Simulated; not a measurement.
# C3H9FSi: the cost of one run

Computed with an electronic-structure code, Gaussian basis. Level: PBE0-D4/def2-TZVP structures, single points in def2-TZVPP, no counterpoise correction.

Levels: SPW92, PBE-D4, BLYP-D4, r2SCAN-D4, B97M-V, PBE0-D4, B3LYP-D4, r2SCAN0-D4, BHLYP-D4, CAM-B3LYP-D4, wB97X-V, wB97M-V, B2PLYP, PBE-QIDH, RPA on PBE, Hartree-Fock, MP2, CCSD, CCSD(T).

Correlated methods freeze the cores. B3LYP uses VWN-RPA correlation. B2PLYP carries no dispersion term here.

94 further runs of the same task are left out: 94 set aside as unsound or not needed. Runs told in other sessions of the task aren't counted.

### Step 1. The starting structure

The complex: 16 atoms, charge 0, spin multiplicity 1.

Atoms are counted from 1 here; the program's logs count them from 0.

Bond lengths: Si1–C3 1.860 Å, Si1–C4 1.860 Å, Si1–C5 1.860 Å, Si1–F7 1.615 Å, H2–H6 0.747 Å, C3–H8 1.093 Å, C3–H9 1.093 Å, C3–H10 1.094 Å, C4–H11 1.093 Å, C4–H12 1.093 Å, C4–H13 1.094 Å, C5–H14 1.093 Å, C5–H15 1.094 Å, C5–H16 1.093 Å. Angles: C3–Si1–C4 111.7°, C3–Si1–C5 111.7°, C3–Si1–F7 107.2°, C4–Si1–C5 111.7°, C4–Si1–F7 107.1°, C5–Si1–F7 107.1°, Si1–C3–H8 111.1°, Si1–C3–H9 111.1°, Si1–C3–H10 110.8°, H8–C3–H9 107.9°, H8–C3–H10 107.9°, H9–C3–H10 107.9°, Si1–C4–H11 111.1°, Si1–C4–H12 111.1°, Si1–C4–H13 110.8°, H11–C4–H12 108.0°, H11–C4–H13 107.9°, H12–C4–H13 107.9° and more.

Coordinates:

```
Si   -0.2226    0.2341   -0.0521
H     3.9907    0.3098    0.7702
C     0.6186   -1.4122    0.1531
C    -0.9352    0.4343   -1.7589
C    -1.5037    0.5210    1.2660
H     3.3427    0.6544    0.6305
F     0.9084    1.3731    0.1278
H     1.4037   -1.5483   -0.5947
H     1.0766   -1.4990    1.1415
H    -0.0981   -2.2307    0.0413
H    -1.3806    1.4242   -1.8848
H    -0.1642    0.3108   -2.5234
H    -1.7141   -0.3105   -1.9441
H    -1.0638    0.4482    2.2637
H    -2.3043   -0.2206    1.1971
H    -1.9543    1.5116    1.1667
```

Its parts: C3H9FSi holds atoms 1, 3, 4, 5, 7, 8, 9, 10, 11, 12, 13, 14, 15, 16; H2 holds atoms 2, 6. Each part counts its atoms afresh in its own runs.

### Step 2. Relaxing C3H9FSi alone

Input file relax-a/in.yaml:

```yaml
crystal:
  periodic: [false, false, false]
  atoms:
    - {symbol: Si, position_ang: [-0.222628, 0.234057, -0.052107]}
    - {symbol: C, position_ang: [0.618560, -1.412247, 0.153144]}
    - {symbol: C, position_ang: [-0.935150, 0.434315, -1.758858]}
    - {symbol: C, position_ang: [-1.503657, 0.521019, 1.266003]}
    - {symbol: F, position_ang: [0.908372, 1.373079, 0.127799]}
    - {symbol: H, position_ang: [1.403723, -1.548302, -0.594651]}
    - {symbol: H, position_ang: [1.076625, -1.499050, 1.141483]}
    - {symbol: H, position_ang: [-0.098090, -2.230718, 0.041321]}
    - {symbol: H, position_ang: [-1.380638, 1.424190, -1.884797]}
    - {symbol: H, position_ang: [-0.164154, 0.310814, -2.523380]}
    - {symbol: H, position_ang: [-1.714125, -0.310540, -1.944089]}
    - {symbol: H, position_ang: [-1.063791, 0.448245, 2.263700]}
    - {symbol: H, position_ang: [-2.304343, -0.220647, 1.197078]}
    - {symbol: H, position_ang: [-1.954331, 1.511572, 1.166660]}
basis:
  gaussian: {orbitals: def2-TZVP}
hamiltonian: {xc: pbe0, dispersion: d4}
relax: {f_tol: 0.005, max_steps: 200}
```

Command:

```sh
$ dft run in.yaml --threads 8 --pin off --events-out ev --progress --plain --max-ram 19148MiB
```

**Question.** How long does this run take on 8 threads of Arm Neoverse V1, shared host?

About 8 s.
